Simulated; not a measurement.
A first try at the interaction energy of a dimer with the counterpoise correction of CH₂BrI, SMILES BrCI, using the Python package of the program (0.2.0).

The script, `dimer.py`:
```python
"""Interaction energy of two CH2BrI molecules, with the counterpoise correction."""

import dft as az

FIRST = [
    ("Br", (-1.741, -0.1491, 0.435)),
    ("C", (0.0489, 0.1021, -0.1771)),
    ("I", (1.2947, -0.7665, 1.2155)),
    ("H", (0.2877, 1.1904, -0.2964)),
    ("H", (0.1096, -0.3771, -1.1768)),
]
SECOND = [
    ("Br", (-0.2215, 1.2071, -4.2856)),
    ("C", (-0.6272, 2.2961, -2.772)),
    ("I", (-0.0005, 4.2086, -3.2141)),
    ("H", (-0.1159, 1.916, -1.8502)),
    ("H", (-1.7238, 2.221, -2.6153)),
]

def energy(atoms, ghosts=()):
    molecule = az.Crystal.molecule()
    for symbol, xyz in atoms:
        molecule = molecule.atom(symbol, xyz)
    calc = (
        molecule.calculation()
        .basis(gaussian="def2-SVP")
        .correlation("MP2")
    )
    deck = calc.input()
    if ghosts:
        deck = deck.set(az.key.basis.gaussian.ghost_atoms, [{"symbol": s, "position_ang": list(xyz)} for s, xyz in ghosts])
    return az.Session.from_dict(deck).execute().report["free_energy_ev"]


def main() -> None:
    # ghost atoms carry the functions of the partner
    both = energy(FIRST + SECOND)
    alone = energy(FIRST) + energy(SECOND)
    ghosted = energy(FIRST, SECOND) + energy(SECOND, FIRST)
    print(f"dimer {both:.6f} eV")
    print(f"interaction, uncorrected   {(both - alone):8.3f} eV")
    print(f"interaction, counterpoise  {(both - ghosted):8.3f} eV")
    print(f"basis-set superposition    {(alone - ghosted):8.3f} eV")


if __name__ == "__main__":
    main()
```

```console
$ python dimer.py
Traceback (most recent call last):
  File "dimer.py", line 47, in <module>
    main()
    ~~~~^^
  File "dimer.py", line 37, in main
    both = energy(FIRST + SECOND)
  File "dimer.py", line 32, in energy
    return az.Session.from_dict(deck).execute().report["free_energy_ev"]
           ^^^^^^^^^^^^^^^^^^^^^^^^^^^^^^^^^^
AttributeError: 'dft.Session' object has no attribute 'execute'
```

What is wrong, and how is it mended?

The fault: a session has to be planned before it's executed. The change:

```diff
--- before
+++ after
@@ -31,3 +31,3 @@
         deck = deck.set(az.key.basis.gaussian.ghost_atoms, [{"symbol": s, "position_ang": list(xyz)} for s, xyz in ghosts])
-    return az.Session.from_dict(deck).execute().report["free_energy_ev"]
+    return az.Session.from_dict(deck).plan().execute().report["free_energy_ev"]
```

The mended script runs so:

`python dimer.py` gives:
```text
dimer -158273.810045 eV
interaction, uncorrected     -0.000 eV
interaction, counterpoise     0.075 eV
basis-set superposition       0.075 eV
```

Total energies depend on the basis set; only differences at equal settings carry meaning. The dimer is a generated trial pose of unrelaxed monomers, not a minimum, so the figure is no binding energy, and the basis set is small. def2 sets replace the cores of elements past krypton by effective core potentials. Hardware and time: 30 s on 1 thread of Arm Neoverse V1 (shared host), peak memory 0.58 GiB.
